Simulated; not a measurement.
# Monolayer of BAs, 2 atoms, biaxial strain +2.0 %

Aim: the perfect cell at several levels of theory (PBEsol, HSE06 and r²SCAN), as the reference that defects and stacks are counted from.

Program: unnamed code, PAW, plane waves. These are calculated values, not measurements.

## (1) Starting point

2 atoms (1 B, 1 As); a = 3.429 Å, b = 3.429 Å, c = 15.000 Å, α = 90.00°, β = 90.00°, γ = 120.00°.

The runs, in order: (2) PBEsol relaxation at a 9×9×1 mesh, on 1 × NVIDIA H100 80GB HBM3 with 2 threads of AMD EPYC 7R13; (3) HSE06 single point at a 6×6×1 mesh, on 1 × NVIDIA H100 80GB HBM3 with 2 threads of AMD EPYC 7R13; (4) r²SCAN single point at a 6×6×1 mesh, on 1 × NVIDIA H100 80GB HBM3 with 2 threads of AMD EPYC 7R13.

## (2) Relaxation of the positions (PBEsol)

Contents of in.yaml:

```yaml
crystal:
  lattice:
    - [3.429250, 0.000000, 0.000000]
    - [-1.714625, 2.969818, 0.000000]
    - [0.000000, 0.000000, 15.000000]
  atoms:
    - { symbol: B, position: [0.333333, 0.666667, 0.500000] }
    - { symbol: As, position: [0.666667, 0.333333, 0.500000] }
kpoints:
  mp_grid: { grid: [9, 9, 1] }
hamiltonian:
  xc: pbesol
scf:
  occupations: { method: fermi_dirac, width: 0.01 }
relax:
  f_tol: 0.03
  max_steps: 80
  escape_saddle: false
  adjacent_minimum: "off"
output:
  forces: true
  eigenvalues: true
  populations: true
```

Command:

```console
$ dft run in.yaml --threads 2 --pin off --max-ram 20900MiB --runs-dir r --events-out ev --progress --plain --backend cuda --devices 0, --max-vram 18GiB
```

Standard output, shortened:

```text
Pseudopotentials: kind: paw
Functional definition: PBEsol
[...]
Crystal: 2 atoms, lattice volume = 152.764 Å³
Basis set: ecut = 420 eV, 2955 PW (Γ), exchange–correlation on 48×48×216 points (8 copies of the dense FFT grid, shifted against one another)
Bands: 13, of which v1, the nominal top of the filled ones, is band 9 counted from 1 (8 counted from 0)
Symmetry: 12 space group operations
Space group: P-6m2 (ITA 187), of the structure as read, at distance tolerance 5.3e-5 Å
k-points: 12 of 81 (time reversal used)
[...]
SCF iter   1: F=—  HF=-4964.781243 eV  |F-HF|=—  |Δ(HF+E_count)|=         —  Δρ=1.56e-3  dr2=4.10e-3  ethr=1.77e-3  ⟨swp⟩=6.7  Hψ=1023  notcnv=0
[...]
SCF iter   6: F=-4964.783593 eV  HF=-4964.783593 eV  |F-HF|=6.29e-9  |Δ(HF+E_count)|=   6.70e-7  Δρ=2.59e-6  dr2=8.69e-9  ethr=5.56e-10  ⟨swp⟩=8.2  Hψ=813  notcnv=0
[...]
relax step   1: F+E_penalty+E_count = -4964.78359306 eV  Δ(F+E_penalty+E_count) = +0.000e0 eV  max|allowed force component| = 3.348e-16 eV/Å  Δτ_max = 0.0000 Å  (6 SCF iters, accepted)
SCF converged after 6 iterations
Free energy (F): -4964.783593 eV
[...]
E sigma→0 (E₀):  -4964.783593 eV
Fermi energy:    -1.837294 eV
[...]
--- Forces (eV/Å), atoms counted from 1 ---
  atom   1  B     -0.00000000     0.00000000    -0.00000000
  atom   2  As     0.00000000    -0.00000000    -0.00000000
[...]
--- Band table (eV; the first three rows and the last of 12) ---
  k-point 0: bands = ["-37.7379", "-37.7363", "-37.7363", "-37.7088", "-37.7088", "-15.8464", "-5.9952", "-3.7746", "-3.7746", "1.0633", "1.6135", "2.4264", "2.4264"]
[...]
--- Relaxed structure (1 steps of the walk, 1 accepted, 0 SCFs on fresh bases) ---
  F+E_penalty+E_count = -4964.78359306 eV   max|allowed force component| = 3.348e-16 eV/Å
  atoms:
    - { symbol: B, position: [0.3333333333333333, 0.6666666666666666, 0.5] }
    - { symbol: As, position: [0.6666666666666665, 0.3333333333333333, 0.5] }
--- Löwdin populations: 2 sites ---
  site symbol       q [e]
     0      B      3.4480
     1     As     14.4738
  spilling = 0.004345 (of n_electrons = 18.000000)
```

Wall time 3.4 s (1 × NVIDIA H100 80GB HBM3 with 2 threads of AMD EPYC 7R13, shared host); peak host memory 1.3 GiB.

## (3) HSE06 on the final geometry

in.yaml, as its differences from that of step 2:

```diff
@@ -9,12 +9,7 @@
 kpoints:
-  mp_grid: { grid: [9, 9, 1] }
+  mp_grid: { grid: [6, 6, 1] }
 hamiltonian:
-  xc: pbesol
+  xc: hse06
 scf:
   occupations: { method: fermi_dirac, width: 0.01 }
-relax:
-  f_tol: 0.03
-  max_steps: 80
-  escape_saddle: false
-  adjacent_minimum: "off"
 output:
@@ -23 +18,2 @@
   populations: true
+  eigenstates: { kpoints: [[0, 0, 0]], e_range: [-4.0, 4.0], localisation: true }
```

Command:

```console
$ dft run in.yaml --threads 2 --pin off --max-ram 20900MiB --runs-dir r --events-out ev --progress --plain --backend cuda --devices 0, --max-vram 18GiB
```

Standard output:

```text
[... 1 set-up line as earlier in the session ...]
Functional definition: HSE06
  parameter a = 0.25
  parameter omega = 0.11/bohr
  exchange = pbe_x - a*pbe_x_sr(omega) + a*exact_x_sr(omega)
  correlation = pbe_c
Crystal: 2 atoms, lattice volume = 152.764 Å³
Basis set: ecut = 420 eV, 2955 PW (Γ), exchange–correlation on 48×48×216 points (8 copies of the dense FFT grid, shifted against one another)
Bands: 13, of which v1, the nominal top of the filled ones, is band 9 counted from 1 (8 counted from 0)
[... 2 set-up lines as earlier in the session ...]
k-points: 7 of 36 (time reversal used)
Non-local potential: B, projectors of the file, l = 0: 2, l = 1: 2, l = 2: 1
Non-local potential: As, projectors of the file, l = 0: 2, l = 1: 2, l = 2: 3, l = 3: 1
PAW form: soft (Blöchl's): semilocal exchange-correlation on the pseudo side does not see the compensation charge
PAW frozen core: B, regenerated for the run's functional, and the local potential with it (the file was generated under x = pbe(κ = 0.804, μ = 0.2195149727645171), c = pbe(β = 0.06672455060314922))
PAW frozen core: As, regenerated for the run's functional, and the local potential with it (the file was generated under x = pbe(κ = 0.804, μ = 0.2195149727645171), c = pbe(β = 0.06672455060314922))
PAW one-centre angular grid: B, 110 points (default); XC on 64 Gauss nodes
PAW one-centre angular grid: As, 590 points (default); XC on 64 Gauss nodes
Initial density: superposition of atomic densities (neutral atoms: chi_scale 0, normalization atom), corrected by the library's trained network
Initial wavefunctions: pseudopotential atomic-orbital guess
Functional: x = pbe(κ = 0.804, μ = 0.2195149727645171), c = pbe(β = 0.06672455060314922), warm-up for x = pbe(κ = 0.804, μ = 0.2195149727645171) + 0.25 (exact − pbe) at short range (hse, ω = 0.20786987370883472 Å⁻¹), c = pbe(β = 0.06672455060314922); HSE06 as pw.x's `hse` composes it (authors' and Libxc's form: `xc: wpbeh`)
SCF iter   1: F=—  HF=-5011.310183 eV  |F-HF|=—  |Δ(HF+E_count)|=         —  Δρ=1.01e-3  dr2=1.46e-3  ethr=1.77e-3  ⟨swp⟩=13.6  Hψ=483  notcnv=0
preconditioner: auto → none  [insulator: Δε(μ)=0.748 eV  Ē_g=10.783 eV  σ=0.010 eV  W_gap=1.00  n_scr=8 (ndim 8)  ℏωp=8.5 eV  f_vac=0.719  D(μ)=0.00/eV (n_scr^D=0)]
SCF iter   2: F=—  HF=-5011.312297 eV  |F-HF|=—  |Δ(HF+E_count)|=   2.11e-3  Δρ=4.52e-4  dr2=2.60e-4  ethr=8.13e-6  ⟨swp⟩=6.4  Hψ=317  notcnv=0  defer=12
SCF iter   3: F=—  HF=-5011.312784 eV  |F-HF|=—  |Δ(HF+E_count)|=   4.86e-4  Δρ=2.25e-4  dr2=5.91e-5  ethr=1.45e-6  ⟨swp⟩=5.3  Hψ=266  notcnv=0  defer=7
iter 4 solved again at ethr=1.54e-9 eV; its pass at ethr=3.29e-7 eV (dr2=2.77e-7 eV) is discarded
SCF iter   4: F=-5011.312911 eV  HF=-5011.312909 eV  |F-HF|=1.47e-6  |Δ(HF+E_count)|=   1.26e-4  Δρ=2.02e-5  dr2=3.20e-7  ethr=1.54e-9  ⟨swp⟩=4.4  Hψ=500  notcnv=0
SCF 1 stopped early in 4 iterations: F = -5011.312911 eV  dr2 = 3.20e-7
Initial density: handed on by an earlier stage of this run
Initial wavefunctions: those handed on with the density
Functional: x = pbe(κ = 0.804, μ = 0.2195149727645171) + 0.25 (exact − pbe) at short range (hse, ω = 0.20786987370883472 Å⁻¹), c = pbe(β = 0.06672455060314922); HSE06 as pw.x's `hse` composes it (authors' and Libxc's form: `xc: wpbeh`)
Exchange kernel: α = 0.2500, screened, ω = 0.2079 Å⁻¹, Wigner–Seitz truncation, v(0) = 1039.3386 eV·Å³, q-mesh 6×6×1, nearest image of the exchange supercell L = 15.00 Å, pair-density grid 15×15×64, without the augmentation charges, whose exchange is taken in its separable form by FFT convolution over the k-point mesh (sized by the pseudopotential files, 20×20×108 at the most), smooth part of the [...]
Frozen-core exchange: fock
SCF iter   1: F=—  HF=-5012.565419 eV  |F-HF|=—  |Δ(HF+E_count)|=         —  Δρ=3.23e-3  dr2=1.62e-2  ethr=1.78e-8  ⟨swp⟩=16.3  Hψ=681  notcnv=1
preconditioner: auto → none  [insulator: Δε(μ)=1.247 eV  Ē_g=12.140 eV  σ=0.010 eV  W_gap=1.00  n_scr=8 (ndim 8)  ℏωp=8.5 eV  f_vac=0.714  D(μ)=0.00/eV (n_scr^D=0)]
SCF iter   2: F=—  HF=-5012.555128 eV  |F-HF|=—  |Δ(HF+E_count)|=   1.03e-2  Δρ=1.48e-3  dr2=3.70e-3  ethr=1.78e-8  ⟨swp⟩=6.4  Hψ=460  notcnv=0
SCF iter   3: F=—  HF=-5012.554472 eV  |F-HF|=—  |Δ(HF+E_count)|=   6.56e-4  Δρ=6.59e-4  dr2=7.46e-4  ethr=1.78e-8  ⟨swp⟩=5.0  Hψ=361  notcnv=0
SCF iter   4: F=—  HF=-5012.559186 eV  |F-HF|=—  |Δ(HF+E_count)|=   4.71e-3  Δρ=4.78e-4  dr2=2.49e-4  ethr=1.78e-8  ⟨swp⟩=5.3  Hψ=404  notcnv=0
SCF iter   5: F=—  HF=-5012.559092 eV  |F-HF|=—  |Δ(HF+E_count)|=   9.48e-5  Δρ=1.08e-4  dr2=3.01e-5  ethr=1.78e-8  ⟨swp⟩=4.1  Hψ=331  notcnv=0
SCF iter   6: F=—  HF=-5012.559198 eV  |F-HF|=—  |Δ(HF+E_count)|=   1.07e-4  Δρ=9.13e-5  dr2=1.54e-5  ethr=1.78e-8  ⟨swp⟩=4.1  Hψ=230  notcnv=0
SCF iter   7: F=-5012.559194 eV  HF=-5012.559195 eV  |F-HF|=1.01e-7  |Δ(HF+E_count)|=   3.92e-6  Δρ=9.57e-6  dr2=2.06e-6  ethr=1.78e-8  ⟨swp⟩=3.1  Hψ=182  notcnv=0
SCF 2 stopped early in 7 iterations: F = -5012.559194 eV  dr2 = 2.06e-6
hybrid outer 1: dexx = +5.731e-3 eV, tail = 4.85e-5 eV
SCF iter   1: F=—  HF=-5012.559425 eV  |F-HF|=—  |Δ(HF+E_count)|=         —  Δρ=2.73e-5  dr2=1.14e-6  ethr=1.35e-6  ⟨swp⟩=3.4  Hψ=193  notcnv=0
preconditioner: auto → none  [insulator: Δε(μ)=1.209 eV  Ē_g=12.170 eV  σ=0.010 eV  W_gap=1.00  n_scr=8 (ndim 8)  ℏωp=8.5 eV  f_vac=0.713  D(μ)=0.00/eV (n_scr^D=0)]
SCF iter   2: F=—  HF=-5012.559425 eV  |F-HF|=—  |Δ(HF+E_count)|=   4.25e-7  Δρ=8.20e-6  dr2=1.87e-7  ethr=5.41e-9  ⟨swp⟩=4.0  Hψ=268  notcnv=0
SCF iter   3: F=-5012.559426 eV  HF=-5012.559426 eV  |F-HF|=1.49e-8  |Δ(HF+E_count)|=   5.28e-7  Δρ=6.16e-6  dr2=4.31e-8  ethr=3.00e-10  ⟨swp⟩=4.3  Hψ=271  notcnv=0  defer=1
SCF 3 converged in 3 iterations: F = -5012.559426 eV  dr2 = 4.31e-8
  Residual-converged pass: ⟨swp⟩=2.4  Hψ=157  notcnv=0  max |occ|·‖R‖ = 5.9e-6 eV (tolerance 6.7e-6 eV)  dr2=4.31e-8  dr2_onsite=1.45e-8  max |Δocc| = 0.0e0
[... from here the SCF cycle lines were not kept, up to the last twenty ...]
hybrid outer 2: dexx = +7.562e-7 eV, tail = 1.27e-7 eV, Δε = 2.29e-3 eV (about 2.43e-4 eV left of the loop's levels)
NSCF: frozen V_eff on 1 k-points
hybrid SCF converged: 2 outer / 10 inner (+4 warm-up), last move |dexx| = 7.56e-7 eV, tail = 1.27e-7 eV
Stability not checked: this state was not tested for a lower state beside it, because the functional holds exact exchange (a hybrid, or Hartree-Fock), whose exchange loop this test does not read (fock_operator; see scf.lower_state_search)
Free energy (F): -5012.559426 eV
Harris-Foulkes:  -5012.559426 eV  (|F-HF|=1.49e-8)
Internal energy: -5012.559426 eV  (E = F + TS)
E sigma→0 (E₀):  -5012.559426 eV
Fermi energy:    -1.843501 eV
--- Per-component energies (eV) ---
  E_band       = -488.542850
  E_kinetic    = 146.533208
  E_local      = -7381.933508  (includes V_loc(G=0)·N_el)
  E_nonlocal   = -658.497446
  E_hartree    = 3669.594861
  E_xc         = -88.396637
  E_vxc        = -92.114041  (∫ρ·V_xc dr)
  E_exx        = -66.137093  (= α·E_x^exact, valence–valence)
  E_paw        = -1869.491691  (= ΣΔE_a)
  E_vpaw       = 290.552105  (= ΣTr[D̂ρ^β])
  E_aug_tail   = 0.000006  (compensation charges beyond the density's cutoff)
  E_ewald      = 1236.541676
  E_core_change = -0.772800  (= ΣΔE_core)
  E_smearing   = -0.000000  (= −TS)
  E_closure    = -0.000001  (closes the sum)
  Σ components = -5012.559426   (vs F -5012.559426, Δ=-9.09e-13)
--- Forces (eV/Å), atoms counted from 1 ---
  atom   1  B     -0.00000000     0.00000000    -0.00000000
  atom   2  As    -0.00000000     0.00000000    -0.00000000
  max |Σ_I F_I| component: 6.73e-16 eV/Å
--- Band table (eV; the first three rows and the last of 7) ---
  k-point 0: bands = ["-41.5448", "-41.5448", "-41.5398", "-41.5140", "-41.5140", "-17.5984", "-6.7518", "-4.3698", "-4.3698", "1.6396", "1.8131", "2.7997", "3.0299"]
  k-point 1: bands = ["-41.5443", "-41.5415", "-41.5381", "-41.5151", "-41.5143", "-17.1867", "-6.5073", "-6.2691", "-5.0791", "1.7557", "2.1865", "3.2532", "3.7381"]
  k-point 2: bands = ["-41.5443", "-41.5350", "-41.5340", "-41.5171", "-41.5148", "-16.0363", "-9.7492", "-6.1037", "-4.8959", "0.8983", "1.4741", "3.5665", "4.6518"]
  k-point 6: bands = ["-41.5377", "-41.5339", "-41.5336", "-41.5174", "-41.5164", "-14.4360", "-11.3252", "-8.9643", "-2.4484", "-1.2386", "4.5578", "4.9487", "6.6093"]
--- Löwdin populations: 2 sites ---
  site symbol       q [e]
     0      B      3.4353
     1     As     14.4857
  spilling = 0.004392 (of n_electrons = 18.000000)
```

Run time: 5.3 s. Hardware: 1 × NVIDIA H100 80GB HBM3 with 2 threads of AMD EPYC 7R13, shared host; peak host memory 1.5 GiB.

Spacing of the frontier levels at a 6×6×1 mesh: 1.21 eV (-2.448 to -1.239 eV).

Planar mean of the electrostatic potential energy along c, from the vacuum level:

| z (Å) | v (eV) |
| --- | --- |
| 0.00 | 0.00 |
| 0.28 | 0.00 |
| 0.56 | 0.00 |
| 0.69 | 0.00 |
| 0.97 | 0.00 |
| 1.25 | 0.00 |
| 1.53 | 0.00 |
| 1.81 | 0.00 |
| 2.08 | 0.00 |
| 2.22 | 0.00 |
| 2.50 | 0.00 |
| 2.78 | 0.00 |
| 3.06 | 0.00 |
| 3.33 | 0.00 |
| 3.47 | 0.00 |
| 3.75 | 0.00 |
| 4.03 | 0.00 |
| 4.31 | -0.01 |
| 4.58 | -0.01 |
| 4.72 | -0.02 |
| 5.00 | -0.05 |
| 5.28 | -0.11 |
| 5.56 | -0.25 |
| 5.83 | -0.56 |
| 6.11 | -1.26 |
| 6.25 | -1.88 |
| 6.53 | -4.22 |
| 6.81 | -8.54 |
| 7.08 | -12.64 |
| 7.36 | -14.74 |
| 7.50 | -14.98 |
| 7.78 | -13.99 |
| 8.06 | -10.76 |
| 8.33 | -6.25 |
| 8.61 | -2.79 |
| 8.75 | -1.88 |
| 9.03 | -0.85 |
| 9.31 | -0.38 |
| 9.58 | -0.17 |
| 9.86 | -0.07 |
| 10.14 | -0.03 |
| 10.28 | -0.02 |
| 10.56 | -0.01 |
| 10.83 | 0.00 |
| 11.11 | 0.00 |
| 11.39 | 0.00 |
| 11.53 | 0.00 |
| 11.81 | 0.00 |
| 12.08 | 0.00 |
| 12.36 | 0.00 |
| 12.64 | 0.00 |
| 12.78 | 0.00 |
| 13.06 | 0.00 |
| 13.33 | 0.00 |
| 13.61 | 0.00 |
| 13.89 | 0.00 |
| 14.17 | 0.00 |
| 14.31 | 0.00 |
| 14.58 | 0.00 |
| 14.86 | 0.00 |

The top filled level lies 5.28 eV and the lowest empty level 4.07 eV below the vacuum level.

## (4) r²SCAN single point

in.yaml, as its differences from that of step 3:

```diff
@@ -11,3 +11,3 @@
 hamiltonian:
-  xc: hse06
+  xc: r2scan
 scf:
```

Command:

```console
$ dft run in.yaml --threads 2 --pin off --max-ram 20900MiB --runs-dir r --events-out ev --progress --plain --backend cuda --devices 0, --max-vram 18GiB
```

Standard output:

```text
[... 1 set-up line as earlier in the session ...]
Functional definition: r2SCAN
  parameter k0 = 0.174
  parameter k1 = 0.065
  parameter a1 = 4.9479
  exchange = r2scan_x(k0 = k0, k1 = k1, a1 = a1)
  correlation = r2scan_c
Crystal: 2 atoms, lattice volume = 152.764 Å³
Basis set: ecut = 500 eV, 3883 PW (Γ), exchange–correlation on 108×108×480 points (64 copies of the dense FFT grid, shifted against one another)
Bands: 13, of which v1, the nominal top of the filled ones, is band 9 counted from 1 (8 counted from 0)
[... 2 set-up lines as earlier in the session ...]
k-points: 7 of 36 (time reversal used)
[... 3 set-up lines as earlier in the session ...]
PAW frozen core: B, regenerated for the run's functional (the file was generated under x = pbe(κ = 0.804, μ = 0.2195149727645171), c = pbe(β = 0.06672455060314922))
PAW frozen core: As, regenerated for the run's functional (the file was generated under x = pbe(κ = 0.804, μ = 0.2195149727645171), c = pbe(β = 0.06672455060314922))
PAW one-centre angular grid: B, 302 points (default); XC on 160 Gauss nodes
PAW one-centre angular grid: As, 590 points (default); XC on 160 Gauss nodes
[... 2 set-up lines as earlier in the session ...]
Functional: x = r2scan, c = r2scan; τ floored in thin density (d = 2e-4 eV/Å³)
SCF iter   1: F=—  HF=-5020.438208 eV  |F-HF|=—  |Δ(HF+E_count)|=         —  Δρ=3.02e-3  dr2=1.85e-2  dr2_τ=7.65e-2  ethr=1.77e-3  ⟨swp⟩=6.6  Hψ=548  notcnv=0
preconditioner: auto → none  [insulator: Δε(μ)=1.095 eV  Ē_g=11.451 eV  σ=0.010 eV  W_gap=1.00  n_scr=8 (ndim 8)  ℏωp=8.5 eV  f_vac=0.719  D(μ)=0.00/eV (n_scr^D=0)  ε∞_Penn≈1.6]
SCF iter   2: F=—  HF=-5020.454676 eV  |F-HF|=—  |Δ(HF+E_count)|=   1.65e-2  Δρ=1.25e-3  dr2=1.67e-3  dr2_τ=2.50e-4  ethr=1.03e-4  ⟨swp⟩=3.3  Hψ=260  notcnv=0
SCF iter   3: F=—  HF=-5020.455242 eV  |F-HF|=—  |Δ(HF+E_count)|=   5.66e-4  Δρ=6.61e-4  dr2=3.13e-4  dr2_τ=5.72e-6  ethr=9.29e-6  ⟨swp⟩=4.1  Hψ=196  notcnv=0
SCF iter   4: F=—  HF=-5020.456054 eV  |F-HF|=—  |Δ(HF+E_count)|=   8.13e-4  Δρ=6.27e-5  dr2=3.37e-6  dr2_τ=2.72e-7  ethr=1.74e-6  ⟨swp⟩=3.4  Hψ=167  notcnv=0
SCF iter   5: F=—  HF=-5020.456102 eV  |F-HF|=—  |Δ(HF+E_count)|=   4.76e-5  Δρ=9.73e-6  dr2=9.65e-8  dr2_τ=3.30e-9  ethr=1.87e-8  ⟨swp⟩=2.6  Hψ=150  notcnv=0
SCF iter   6: F=-5020.456103 eV  HF=-5020.456103 eV  |F-HF|=2.18e-8  |Δ(HF+E_count)|=   8.54e-7  Δρ=3.63e-6  dr2=1.53e-8  dr2_τ=6.61e-10  ethr=5.36e-10  ⟨swp⟩=4.6  Hψ=462  notcnv=0
SCF 1 converged in 6 iterations: F = -5020.456103 eV  dr2 = 1.53e-8
NSCF: frozen V_eff on 1 k-points
SCF converged after 6 iterations
Free energy (F): -5020.456103 eV
Harris-Foulkes:  -5020.456103 eV  (|F-HF|=2.18e-8)
Internal energy: -5020.456103 eV  (E = F + TS)
E sigma→0 (E₀):  -5020.456103 eV
Fermi energy:    -1.846640 eV
--- Per-component energies (eV) ---
  E_band       = -454.089152
  E_kinetic    = 147.174902
  E_local      = -7383.197639  (includes V_loc(G=0)·N_el)
  E_nonlocal   = -657.434607
  E_hartree    = 3670.244638
  E_xc         = -103.232838
  E_vxc        = -122.666318  (∫ρ·V_xc dr)
  E_paw        = -1929.076377  (= ΣΔE_a)
  E_vpaw       = 214.991877  (= ΣTr[D̂ρ^β])
  E_aug_tail   = -0.000007  (compensation charges beyond the density's cutoff)
  E_vtau       = 6.555812  (kinetic-family band-sum trace: ∫τ·v_τ [+ j·A + Jᵃ·Aᵃ] dr)
  E_ewald      = 1236.541676
  E_core_change = -1.475850  (= ΣΔE_core)
  E_smearing   = -0.000000  (= −TS)
  E_closure    = 0.000000  (closes the sum)
  Σ components = -5020.456103   (vs F -5020.456103, Δ=0.00e0)
--- Forces (eV/Å), atoms counted from 1 ---
  atom   1  B     -0.00000000     0.00000000    -0.00000000
  atom   2  As    -0.00000000     0.00000000    -0.00000000
  max |Σ_I F_I| component: 6.66e-16 eV/Å
--- Band table (eV; the first three rows and the last of 7) ---
  k-point 0: bands = ["-38.5650", "-38.5650", "-38.5495", "-38.5224", "-38.5224", "-16.5918", "-6.2711", "-3.9475", "-3.9475", "1.3084", "1.9369", "2.6538", "2.6538"]
  k-point 1: bands = ["-38.5644", "-38.5614", "-38.5477", "-38.5236", "-38.5227", "-16.2005", "-6.0478", "-5.8292", "-4.6501", "1.4329", "2.3686", "3.4940", "3.7751"]
  k-point 2: bands = ["-38.5639", "-38.5541", "-38.5436", "-38.5258", "-38.5232", "-15.1096", "-9.1343", "-5.6430", "-4.5791", "0.6303", "1.2205", "3.7575", "4.9132"]
  k-point 6: bands = ["-38.5572", "-38.5533", "-38.5422", "-38.5260", "-38.5251", "-13.6031", "-10.6264", "-8.3818", "-2.3521", "-1.3411", "4.5659", "4.5868", "6.6341"]
--- Löwdin populations: 2 sites ---
  site symbol       q [e]
     0      B      3.4224
     1     As     14.4964
  spilling = 0.004513 (of n_electrons = 18.000000)
```

It took 2.4 s on 1 × NVIDIA H100 80GB HBM3 with 2 threads of AMD EPYC 7R13, shared host; peak host memory 1.5 GiB.

Spacing of the frontier levels at a 6×6×1 mesh: 1.01 eV (-2.352 to -1.341 eV).

The top filled level lies 5.18 eV and the lowest empty level 4.17 eV below the vacuum level.

## (5) Results

| level | time | top filled to lowest empty (eV) | top filled below vacuum (eV) | energy (eV/atom) |
| --- | --- | --- | --- | --- |
| HSE06 | 5.3 s (GPU) | 1.21 | 5.28 | -2506.2797 |
| r²SCAN | 2.4 s (GPU) | 1.01 | 5.18 | -2510.2281 |

**In words.** At the same k points, r²SCAN gives a spacing 0.20 eV smaller than the 1.21 eV of HSE06. The HSE06 single point took about 2.2 times as long as the r²SCAN one on the same kind of device. 
